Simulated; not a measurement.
# Sn2Bi2S: what a guessed cell relaxes into, part 2 of 3

Where does this trial cell of Sn2Bi2S go when cell and atoms are let free?

DFT PBE, scalar-relativistic, plane waves, PAW.

## (3) Coarse relaxation

The input, input.yaml:

```yaml
crystal:
  lattice:
    - [5.4679021, 0.0, 0.0]
    - [-2.73395105, 4.73534213, 0.0]
    - [0.0, 0.0, 6.03688517]
  atoms:
    - { symbol: Sn, position: [0.33333333, 0.66666667, 0.5] }
    - { symbol: Sn, position: [0.66666667, 0.33333333, 0.5] }
    - { symbol: Bi, position: [0.0, 0.0, 0.66112499] }
    - { symbol: Bi, position: [0.0, 0.0, 0.33887501] }
    - { symbol: S, position: [0.0, 0.0, 0.0] }
basis:
  ecutwfc: 420
kpoints:
  mp_grid: { grid: [6, 6, 4] }
hamiltonian:
  xc: pbe
scf:
  occupations: { method: gaussian, width: 0.1 }
  lower_state_search: "off"
output:
  forces: true
  stress: true
  eigenvalues: true
relax:
  adjacent_minimum: "off"
  f_tol: 0.04
  max_steps: 70
  cell: { stress_tol: 0.4 }
```

The run is started by

```bash
dft run input.yaml --threads 1 --pin off --max-ram 2560MiB --backend cpu --events-out ev --progress --plain --runs-dir out
```

The program printed:

```text
Warning: RAYON_NUM_THREADS=1 ignored (pool sized by the plan → 1); use --threads N
Engine: dft, x86_64-unknown-linux-gnu
Pseudopotentials: kind: paw
Pseudopotential: Sn, paw, valence charge 14, recommended cutoff 420 eV (normal), Sn.paw
Pseudopotential: Bi, paw, valence charge 15, recommended cutoff 420 eV (normal), Bi.paw
Pseudopotential: S, paw, valence charge 6, recommended cutoff 420 eV (normal), S.paw
Functional definition: PBE
  parameter kappa = 0.804
  parameter beta = 0.06672455060314922
  exchange = pbe_x(kappa = kappa, mu = beta*pi^2/3)
  correlation = pbe_c(beta = beta)
Crystal: 5 atoms, lattice volume = 156.309 Å³
Basis set: ecut = 420 eV, 3051 PW (Γ), exchange–correlation on 80×80×90 points (8 copies of the dense FFT grid, shifted against one another)
Bands: 39, of which v1, the nominal top of the filled ones, is band 32 counted from 1 (31 counted from 0)
Symmetry: 24 space group operations
Space group: P6/mmm (ITA 191), of the structure as read, at distance tolerance 5.4e-5 Å
k-points: 21 of 144
Non-local potential: Sn, projectors of the file, l = 0: 2, l = 1: 2, l = 2: 2, l = 3: 2
Non-local potential: Bi, projectors of the file, l = 0: 2, l = 1: 2, l = 2: 2, l = 3: 2
Non-local potential: S, projectors of the file, l = 0: 2, l = 1: 2, l = 2: 2
PAW form: soft (Blöchl's): semilocal exchange-correlation on the pseudo side does not see the compensation charge
PAW one-centre angular grid: Sn, 590 points (default); XC on 64 Gauss nodes
PAW one-centre angular grid: Bi, 590 points (default); XC on 64 Gauss nodes
PAW one-centre angular grid: S, 110 points (default); XC on 64 Gauss nodes
Initial density: superposition of atomic densities (neutral atoms: chi_scale 0, normalization atom), corrected by the library's trained network
Initial wavefunctions: pseudopotential atomic-orbital guess
Functional: x = pbe(κ = 0.804, μ = 0.2195149727645171), c = pbe(β = 0.06672455060314922)
SCF iter   1: F=—  HF=-37723.152478 eV  |F-HF|=—  |Δ(HF+E_count)|=         —  Δρ=5.65e-3  dr2=6.02e-2  ethr=1.77e-3  ⟨swp⟩=8.3  Hψ=4273  notcnv=0  defer=3
preconditioner: auto → LDOS  [metal: Δε(μ)=0.055 eV  Ē_g=15.946 eV  σ=0.100 eV  W_gap=0.30  n_scr=28 (ndim 8)  ℏωp=19.7 eV  f_vac=0.175  D(μ)=2.47/eV (n_scr^D=20)  β→1.0]
SCF iter   2: F=—  HF=-37723.139376 eV  |F-HF|=—  |Δ(HF+E_count)|=   1.31e-2  Δρ=1.96e-3  dr2=5.04e-3  ethr=9.41e-5  ⟨swp⟩=2.0  Hψ=1769  notcnv=0  defer=33
SCF iter   3: F=—  HF=-37723.137578 eV  |F-HF|=—  |Δ(HF+E_count)|=   1.80e-3  Δρ=5.94e-4  dr2=8.08e-4  ethr=7.87e-6  ⟨swp⟩=2.0  Hψ=1459  notcnv=0  defer=33
SCF iter   4: F=—  HF=-37723.137349 eV  |F-HF|=—  |Δ(HF+E_count)|=   2.29e-4  Δρ=1.47e-4  dr2=5.44e-5  ethr=1.26e-6  ⟨swp⟩=2.0  Hψ=1456  notcnv=0  defer=33
SCF iter   5: F=—  HF=-37723.137382 eV  |F-HF|=—  |Δ(HF+E_count)|=   3.32e-5  Δρ=3.56e-5  dr2=2.76e-6  ethr=8.50e-8  ⟨swp⟩=2.0  Hψ=1445  notcnv=0  defer=33
SCF iter   6: F=—  HF=-37723.137382 eV  |F-HF|=—  |Δ(HF+E_count)|=   1.72e-7  Δρ=8.52e-6  dr2=1.56e-7  ethr=4.32e-9  ⟨swp⟩=2.0  Hψ=1460  notcnv=0  defer=33
SCF iter   7: F=-37723.137382 eV  HF=-37723.137382 eV  |F-HF|=4.03e-9  |Δ(HF+E_count)|=   4.36e-8  Δρ=1.84e-6  dr2=6.07e-9  ethr=1.56e-10  ⟨swp⟩=12.7  Hψ=4154  notcnv=0
SCF 1 converged in 7 iterations: F = -37723.137382 eV  dr2 = 6.07e-9
relax step   1: F+E_penalty+E_count = -37723.13738188 eV  Δ(F+E_penalty+E_count) = +0.000e0 eV  max|allowed force component| = 3.336e1 eV/Å  Δτ_max = 0.0000 Å  P = +53.498 GPa  Ω = 156.309 Å³  (7 SCF iters, dr2 threshold 1.00e-7 eV, accepted)
Crystal: 5 atoms, lattice volume = 163.833 Å³
Basis set: ecut = 420 eV, 3135 PW (Γ), exchange–correlation on 80×80×90 points (8 copies of the dense FFT grid, shifted against one another)
Initial density: handed on by an earlier stage of this run
Initial wavefunctions: those handed on with the density
iter 1 solved again at ethr=4.80e-4 eV; its pass at ethr=3.10e-3 eV (dr2=3.07e-1 eV) is discarded
SCF iter   1: F=—  HF=-37731.286095 eV  |F-HF|=—  |Δ(HF+E_count)|=         —  Δρ=1.56e-2  dr2=3.09e-1  ethr=4.80e-4  ⟨swp⟩=1.3  Hψ=5462  notcnv=0
preconditioner: auto → LDOS  [insulator: Δε(μ)=0.150 eV  Ē_g=19.124 eV  σ=0.100 eV  W_gap=0.61  n_scr=28 (ndim 8)  ℏωp=22.8 eV  f_vac=0.177  D(μ)=2.15/eV (n_scr^D=8)  ε∞_Penn≈2.4  β→1.0]
SCF iter   2: F=—  HF=-37731.197878 eV  |F-HF|=—  |Δ(HF+E_count)|=   8.82e-2  Δρ=5.13e-3  dr2=4.75e-2  ethr=4.80e-4  ⟨swp⟩=3.1  Hψ=1778  notcnv=0
SCF iter   3: F=—  HF=-37731.180715 eV  |F-HF|=—  |Δ(HF+E_count)|=   1.72e-2  Δρ=1.48e-3  dr2=4.73e-3  ethr=7.42e-5  ⟨swp⟩=2.0  Hψ=1741  notcnv=0  defer=20
SCF iter   4: F=—  HF=-37731.179264 eV  |F-HF|=—  |Δ(HF+E_count)|=   1.45e-3  Δρ=3.00e-4  dr2=2.62e-4  ethr=7.39e-6  ⟨swp⟩=2.0  Hψ=1457  notcnv=0  defer=20
SCF iter   5: F=—  HF=-37731.179243 eV  |F-HF|=—  |Δ(HF+E_count)|=   2.18e-5  Δρ=1.12e-4  dr2=2.56e-5  ethr=4.09e-7  ⟨swp⟩=2.0  Hψ=1425  notcnv=0  defer=21
SCF iter   6: F=—  HF=-37731.179238 eV  |F-HF|=—  |Δ(HF+E_count)|=   4.62e-6  Δρ=2.90e-5  dr2=1.60e-6  ethr=4.00e-8  ⟨swp⟩=2.0  Hψ=1458  notcnv=0  defer=21
SCF iter   7: F=-37731.179238 eV  HF=-37731.179238 eV  |F-HF|=7.19e-8  |Δ(HF+E_count)|=   6.29e-8  Δρ=8.93e-6  dr2=8.34e-8  ethr=7.81e-10  ⟨swp⟩=11.7  Hψ=4233  notcnv=0
SCF 2 converged in 7 iterations: F = -37731.179238 eV  dr2 = 8.34e-8
relax step   2: F+E_penalty+E_count = -37731.17923798 eV  Δ(F+E_penalty+E_count) = -8.042e0 eV  max|allowed force component| = 9.089e0 eV/Å  Δτ_max = 0.1950 Å  P = +35.803 GPa  Ω = 163.833 Å³  energy of the carried Pulay correction = -2.757e-3 eV  (7 SCF iters, dr2 threshold 5.00e-7 eV, accepted)
Crystal: 5 atoms, lattice volume = 171.953 Å³
Basis set: ecut = 420 eV, 3365 PW (Γ), exchange–correlation on 80×80×90 points (8 copies of the dense FFT grid, shifted against one another)
iter 1 solved again at ethr=1.15e-4 eV; its pass at ethr=3.10e-3 eV (dr2=7.33e-2 eV) is discarded
SCF iter   1: F=—  HF=-37735.657401 eV  |F-HF|=—  |Δ(HF+E_count)|=         —  Δρ=5.57e-3  dr2=7.37e-2  ethr=1.15e-4  ⟨swp⟩=1.2  Hψ=4943  notcnv=0
preconditioner: auto → LDOS  [metal: Δε(μ)=0.037 eV  Ē_g=19.036 eV  σ=0.100 eV  W_gap=0.20  n_scr=28 (ndim 8)  ℏωp=22.7 eV  f_vac=0.201  D(μ)=2.24/eV (n_scr^D=8)  β→1.0]
SCF iter   2: F=—  HF=-37735.633558 eV  |F-HF|=—  |Δ(HF+E_count)|=   2.38e-2  Δρ=2.54e-3  dr2=1.56e-2  ethr=1.15e-4  ⟨swp⟩=2.1  Hψ=1639  notcnv=0
SCF iter   3: F=—  HF=-37735.629093 eV  |F-HF|=—  |Δ(HF+E_count)|=   4.46e-3  Δρ=7.31e-4  dr2=1.58e-3  ethr=2.44e-5  ⟨swp⟩=2.0  Hψ=1521  notcnv=0
SCF iter   4: F=—  HF=-37735.628621 eV  |F-HF|=—  |Δ(HF+E_count)|=   4.72e-4  Δρ=2.04e-4  dr2=1.03e-4  ethr=2.46e-6  ⟨swp⟩=2.0  Hψ=1526  notcnv=0
SCF iter   5: F=—  HF=-37735.628707 eV  |F-HF|=—  |Δ(HF+E_count)|=   8.55e-5  Δρ=4.78e-5  dr2=4.67e-6  ethr=1.60e-7  ⟨swp⟩=2.0  Hψ=1480  notcnv=0
SCF iter   6: F=-37735.628709 eV  HF=-37735.628709 eV  |F-HF|=4.45e-8  |Δ(HF+E_count)|=   2.11e-6  Δρ=1.00e-5  dr2=2.20e-7  ethr=7.81e-10  ⟨swp⟩=9.7  Hψ=4448  notcnv=0
SCF 3 converged in 6 iterations: F = -37735.628709 eV  dr2 = 2.20e-7
relax step   3: F+E_penalty+E_count = -37735.62870871 eV  Δ(F+E_penalty+E_count) = -4.449e0 eV  max|allowed force component| = 1.839e0 eV/Å  Δτ_max = 0.0386 Å  P = +23.299 GPa  Ω = 171.953 Å³  energy of the carried Pulay correction = -5.590e-3 eV  (6 SCF iters, dr2 threshold 5.00e-7 eV, accepted)
[... from here on, the SCF cycles and remarks between the steps are left out ...]
relax step   4: F+E_penalty+E_count = -37738.25674797 eV  Δ(F+E_penalty+E_count) = -2.628e0 eV  max|allowed force component| = 3.300e-1 eV/Å  Δτ_max = 0.0122 Å  P = +14.975 GPa  Ω = 179.970 Å³  energy of the carried Pulay correction = -8.254e-3 eV  (6 SCF iters, dr2 threshold 5.00e-7 eV, accepted)
relax step   5: F+E_penalty+E_count = -37739.99365196 eV  Δ(F+E_penalty+E_count) = -1.737e0 eV  max|allowed force component| = 4.912e-2 eV/Å  Δτ_max = 0.0086 Å  P = +10.051 GPa  Ω = 185.135 Å³  energy of the carried Pulay correction = -9.905e-3 eV  (6 SCF iters, dr2 threshold 5.00e-7 eV, accepted)
relax step   6: F+E_penalty+E_count = -37741.07010029 eV  Δ(F+E_penalty+E_count) = -1.076e0 eV  max|allowed force component| = 1.666e-1 eV/Å  Δτ_max = 0.0043 Å  P = +5.194 GPa  Ω = 193.249 Å³  energy of the carried Pulay correction = -1.240e-2 eV  (6 SCF iters, dr2 threshold 5.00e-7 eV, accepted)
relax step   7: F+E_penalty+E_count = -37741.55871910 eV  Δ(F+E_penalty+E_count) = -4.886e-1 eV  max|allowed force component| = 4.080e-1 eV/Å  Δτ_max = 0.0062 Å  P = +1.302 GPa  Ω = 199.774 Å³  energy of the carried Pulay correction = -1.433e-2 eV  (6 SCF iters, dr2 threshold 5.00e-7 eV, accepted)
relax step   8: F+E_penalty+E_count = -37741.64454683 eV  Δ(F+E_penalty+E_count) = -8.583e-2 eV  max|allowed force component| = 3.420e-1 eV/Å  Δτ_max = 0.0139 Å  P = -0.203 GPa  Ω = 200.854 Å³  energy of the carried Pulay correction = -1.464e-2 eV  (5 SCF iters, dr2 threshold 5.00e-7 eV, accepted)
relax step   9: F+E_penalty+E_count = -37741.65942452 eV  Δ(F+E_penalty+E_count) = -1.488e-2 eV  max|allowed force component| = 1.384e-1 eV/Å  Δτ_max = 0.0126 Å  P = -0.351 GPa  Ω = 199.619 Å³  energy of the carried Pulay correction = -1.428e-2 eV  (4 SCF iters, dr2 threshold 5.00e-7 eV, accepted)
relax step  10: F+E_penalty+E_count = -37741.66274664 eV  Δ(F+E_penalty+E_count) = -3.322e-3 eV  max|allowed force component| = 1.176e-2 eV/Å  Δτ_max = 0.0071 Å  P = -0.136 GPa  Ω = 198.256 Å³  energy of the carried Pulay correction = -1.389e-2 eV  (5 SCF iters, dr2 threshold 5.00e-7 eV, accepted)
relax step  11: F+E_penalty+E_count = -37742.06717851 eV  Δ(F+E_penalty+E_count) = -4.044e-1 eV  max|allowed force component| = 2.202e-2 eV/Å  Δτ_max = 0.0000 Å  P = +2.363 GPa  Ω = 198.256 Å³  stress off target by 6.49e0 GPa  SCF on the basis re-selected at this cell (its energy is not comparable with the rows above)  (7 SCF iters)
relax step  12: F+E_penalty+E_count = -37742.25509544 eV  Δ(F+E_penalty+E_count) = -1.879e-1 eV  max|allowed force component| = 2.255e-1 eV/Å  Δτ_max = 0.0358 Å  P = +0.387 GPa  Ω = 207.203 Å³  energy of the carried Pulay correction = -1.254e-3 eV  (5 SCF iters, dr2 threshold 5.00e-7 eV, accepted)
relax step  13: F+E_penalty+E_count = -37742.31402285 eV  Δ(F+E_penalty+E_count) = -5.893e-2 eV  max|allowed force component| = 7.817e-2 eV/Å  Δτ_max = 0.0160 Å  P = +0.009 GPa  Ω = 206.845 Å³  energy of the carried Pulay correction = -1.240e-3 eV  (5 SCF iters, dr2 threshold 5.00e-7 eV, accepted)
relax step  14: F+E_penalty+E_count = -37742.31975202 eV  Δ(F+E_penalty+E_count) = -5.729e-3 eV  max|allowed force component| = 8.364e-3 eV/Å  Δτ_max = 0.0050 Å  P = +0.012 GPa  Ω = 205.733 Å³  energy of the carried Pulay correction = -1.098e-3 eV  (5 SCF iters, dr2 threshold 5.00e-7 eV, accepted)
Basis set: ecut = 420 eV, 4019 PW (Γ), exchange–correlation on 72×72×120 points (8 copies of the dense FFT grid, shifted against one another)
iter 1 solved again at ethr=1.02e-7 eV; its pass at ethr=3.10e-3 eV (dr2=6.53e-5 eV) is discarded
SCF iter   1: F=—  HF=-37742.314462 eV  |F-HF|=—  |Δ(HF+E_count)|=         —  Δρ=3.43e-4  dr2=6.51e-6  ethr=1.02e-7  ⟨swp⟩=4.1  Hψ=6069  notcnv=0
preconditioner: auto → LDOS  [metal: Δε(μ)=0.044 eV  Ē_g=18.188 eV  σ=0.100 eV  W_gap=0.24  n_scr=36 (ndim 8)  ℏωp=20.7 eV  f_vac=0.228  D(μ)=2.40/eV (n_scr^D=8)  β→1.0]
SCF iter   2: F=—  HF=-37742.320681 eV  |F-HF|=—  |Δ(HF+E_count)|=   6.22e-3  Δρ=1.12e-5  dr2=3.90e-7  ethr=1.02e-8  ⟨swp⟩=3.1  Hψ=1259  notcnv=0
SCF iter   3: F=—  HF=-37742.320729 eV  |F-HF|=—  |Δ(HF+E_count)|=   4.76e-5  Δρ=4.00e-6  dr2=3.27e-8  ethr=6.09e-10  ⟨swp⟩=2.6  Hψ=1518  notcnv=0
SCF iter   4: F=—  HF=-37742.320729 eV  |F-HF|=—  |Δ(HF+E_count)|=   1.08e-7  Δρ=2.40e-6  dr2=1.20e-8  ethr=5.00e-12  ⟨swp⟩=8.8  Hψ=4537  notcnv=0
SCF iter   5: F=-37742.320729 eV  HF=-37742.320729 eV  |F-HF|=8.00e-11  |Δ(HF+E_count)|=   3.25e-9  Δρ=3.13e-7  dr2=2.44e-10  ethr=5.00e-12  ⟨swp⟩=3.7  Hψ=3779  notcnv=0
SCF 15 converged in 5 iterations: F = -37742.320729 eV  dr2 = 2.44e-10
relax step  15: F+E_penalty+E_count = -37742.32072885 eV  Δ(F+E_penalty+E_count) = -9.768e-4 eV  max|allowed force component| = 8.210e-3 eV/Å  Δτ_max = 0.0000 Å  P = +0.008 GPa  Ω = 205.733 Å³  stress off target by 2.86e-2 GPa  SCF on the basis re-selected at this cell (its energy is not comparable with the rows above)  (5 SCF iters)
basis re-selected at this cell: Δ(F+E_penalty+E_count) = -9.768e-4 eV, ΔP = -0.004 GPa vs the last step (what re-selecting the basis moved, of the pressure what is left beyond the Pulay correction that the steps carried, after the strain that the cell walked since its last selection, with what the two solves' SCF thresholds leave and, on support functions, any second-order correction that the steps lacked; it is no measure of the basis error at this ecutwfc). The dense FFT grid was sized anew with the basis: this SCF ran on 36×36×60 points, the steps before it on 36×36×54, so part of this shift can come from that change (see relax.cell in the input reference). This SCF's stress stands 2.86e-2 GPa from its target on what of the cell is left free (relax.cell.stress_tol is 4.00e-1 GPa) and its largest allowed force component is 8.21e-3 eV/Å (relax.f_tol is 4.00e-2 eV/Å): within both
SCF converged after 5 iterations
Free energy (F): -37742.320729 eV
Harris-Foulkes:  -37742.320729 eV  (|F-HF|=8.00e-11)
Internal energy: -37742.308737 eV  (E = F + TS)
E sigma→0 (E₀):  -37742.314733 eV
Entropy (-TS):   -0.011992 eV (-2.398 meV/atom)
Fermi energy:    5.314395 eV
--- Per-component energies (eV) ---
  E_band       = -675.087899
  E_kinetic    = 1079.037840
  E_local      = -8112.624231  (includes V_loc(G=0)·N_el)
  E_nonlocal   = 1083.848576
  E_hartree    = 3561.070619
  E_xc         = -1162.783841
  E_vxc        = -564.652238  (∫ρ·V_xc dr)
  E_paw        = -30196.112917  (= ΣΔE_a)
  E_vpaw       = -1282.837944  (= ΣTr[D̂ρ^β])
  E_aug_tail   = -0.000860  (compensation charges beyond the density's cutoff)
  E_ewald      = -3994.743922
  E_smearing   = -0.011992  (= −TS)
  E_closure    = 0.000000  (closes the sum)
  Σ components = -37742.320729   (vs F -37742.320729, Δ=0.00e0)
--- Forces (eV/Å), atoms counted from 1 ---
  atom   1  Sn    -0.00000000     0.00000000     0.00000000
  atom   2  Sn    -0.00000000    -0.00000000     0.00000000
  atom   3  Bi    -0.00000000     0.00000000    -0.00820959
  atom   4  Bi     0.00000000     0.00000000     0.00820959
  atom   5  S      0.00000000     0.00000000     0.00000000
  max |Σ_I F_I| component: 1.85e-17 eV/Å
--- Stress (GPa, compression-positive) ---
       -0.001960       0.000000       0.000000
        0.000000      -0.001960       0.000000
        0.000000       0.000000       0.028578
  P = ⅓ Tr σ = 0.0082 GPa (0.082 kbar)
--- Band table (eV; the first three rows and the last of 21) ---
  k-point 0: bands = ["-17.7828", "-17.6923", "-17.6818", "-17.6818", "-17.6538", "-17.6538", "-17.6339", "-17.6339", "-17.6332", "-17.6332", "-16.3122", "-16.2823", "-16.2823", "-16.2604", "-16.2604", "-16.1793", "-16.1793", "-16.1733", "-16.1733", "-16.1595", "-7.6565", "-5.5903", "-5.4878", "-2.0228", "1.5869", "1.8522", "2.9344", "2.9344", "3.6057", "3.6057", "4.5175", "4.5175", "4.7295", "5.0772", "5.1988", "5.1988", "7.8779", "9.0226", "10.4304"]
  k-point 1: bands = ["-17.7774", "-17.6978", "-17.6815", "-17.6815", "-17.6541", "-17.6541", "-17.6338", "-17.6338", "-17.6332", "-17.6332", "-16.3122", "-16.2823", "-16.2823", "-16.2604", "-16.2604", "-16.1793", "-16.1793", "-16.1733", "-16.1733", "-16.1595", "-7.5806", "-6.2836", "-4.6133", "-2.3269", "1.5871", "1.6255", "3.0621", "3.0621", "3.6060", "3.6060", "4.0133", "4.0133", "4.5699", "5.7204", "5.7204", "5.9820", "7.8720", "9.3638", "9.4258"]
  k-point 2: bands = ["-17.7712", "-17.7041", "-17.6812", "-17.6812", "-17.6544", "-17.6544", "-17.6338", "-17.6338", "-17.6332", "-17.6332", "-16.3122", "-16.2823", "-16.2823", "-16.2604", "-16.2604", "-16.1793", "-16.1793", "-16.1733", "-16.1733", "-16.1595", "-7.4756", "-6.6175", "-3.9690", "-2.7932", "1.4530", "1.5872", "3.4247", "3.4247", "3.4464", "3.4464", "3.6063", "3.6063", "4.5143", "6.0956", "6.0956", "7.5351", "7.7379", "7.8660", "9.6812"]
  k-point 20: bands = ["-17.7702", "-17.7038", "-17.6801", "-17.6801", "-17.6545", "-17.6545", "-17.6340", "-17.6340", "-17.6305", "-17.6305", "-16.3774", "-16.3104", "-16.3104", "-16.2758", "-16.2213", "-16.2213", "-16.1693", "-16.1505", "-16.1505", "-16.0759", "-7.4265", "-6.0322", "-3.7831", "-2.3605", "-2.3605", "0.2094", "2.6199", "2.6199", "4.2611", "4.3538", "4.3538", "4.8259", "4.8259", "7.8290", "7.8413", "7.8413", "8.2936", "8.5801", "8.5801"]
--- Relaxed structure (13 steps of the walk, 13 accepted, 2 SCFs on fresh bases) ---
  F+E_penalty+E_count = -37742.32072885 eV   max|allowed force component| = 8.210e-3 eV/Å   (the final SCF, on the basis selected at the relaxed cell)
  cell:  # Å, volume = 205.7333 Å³
    - [5.270457090636602, 1.3888201911775908e-33, 0.0]
    - [-2.635228545318301, 4.5643497300471205, 0.0]
    - [0.0, 0.0, 8.55218924420894]
  atoms:
    - { symbol: Sn, position: [0.3333333333333333, 0.6666666666666666, 0.5] }
    - { symbol: Sn, position: [0.6666666666666666, 0.3333333333333333, 0.5] }
    - { symbol: Bi, position: [-6.174910090615546e-36, -5.017728076948603e-35, 0.7031709411472005] }
    - { symbol: Bi, position: [-1.1504065994630735e-35, -3.6620147390078724e-35, 0.2968290588527995] }
    - { symbol: S, position: [-1.314629118359911e-35, -2.467821935470238e-35, 8.907975924823004e-19] }
```

It took 5.5 min on 1 thread of Intel Xeon at 2.50GHz (Skylake/Cascade Lake), shared host; peak memory 0.54 GiB.

Step by step:

```
step  energy from step 1 (eV/cell)  largest force component (eV/Å)  pressure (GPa)  volume (Å³)
   1                        0.0000                         33.3623           53.50       156.31
   2                       -8.0419                          9.0893           35.80       163.83
   3                      -12.4913                          1.8393           23.30       171.95
   4                      -15.1194                          0.3300           14.97       179.97
   5                      -16.8563                          0.0491           10.05       185.13
   6                      -17.9327                          0.1666            5.19       193.25
   7                      -18.4213                          0.4080            1.30       199.77
   8                      -18.5072                          0.3420           -0.20       200.85
   9                      -18.5220                          0.1384           -0.35       199.62
  10                      -18.5254                          0.0118           -0.14       198.26
  11                      -18.9298                          0.0220            2.36       198.26
  12                      -19.1177                          0.2255            0.39       207.20
  13                      -19.1766                          0.0782            0.01       206.85
  14                      -19.1824                          0.0084            0.01       205.73
  15                      -19.1833                          0.0082            0.01       205.73
```

Step 1 is the start. Steps 11, 15 each repeat the geometry before them on a plane-wave basis chosen anew, so the energy can jump there without any move.

|  | before | after | change |
| --- | --- | --- | --- |
| a (Å) | 5.468 | 5.270 | -3.6 % |
| b (Å) | 5.468 | 5.270 | -3.6 % |
| c (Å) | 6.037 | 8.552 | +41.7 % |
| volume (Å³/atom) | 31.26 | 41.15 | +31.6 % |
| shortest distance (Å) | 1.945 | 2.539 | +30.5 % |
| space group (0.01 Å) | P6/mmm | P6/mmm | same |


The run keeps the 24 symmetry operations of the start, so it could not have lowered the symmetry.

[end of part 2 of 3]
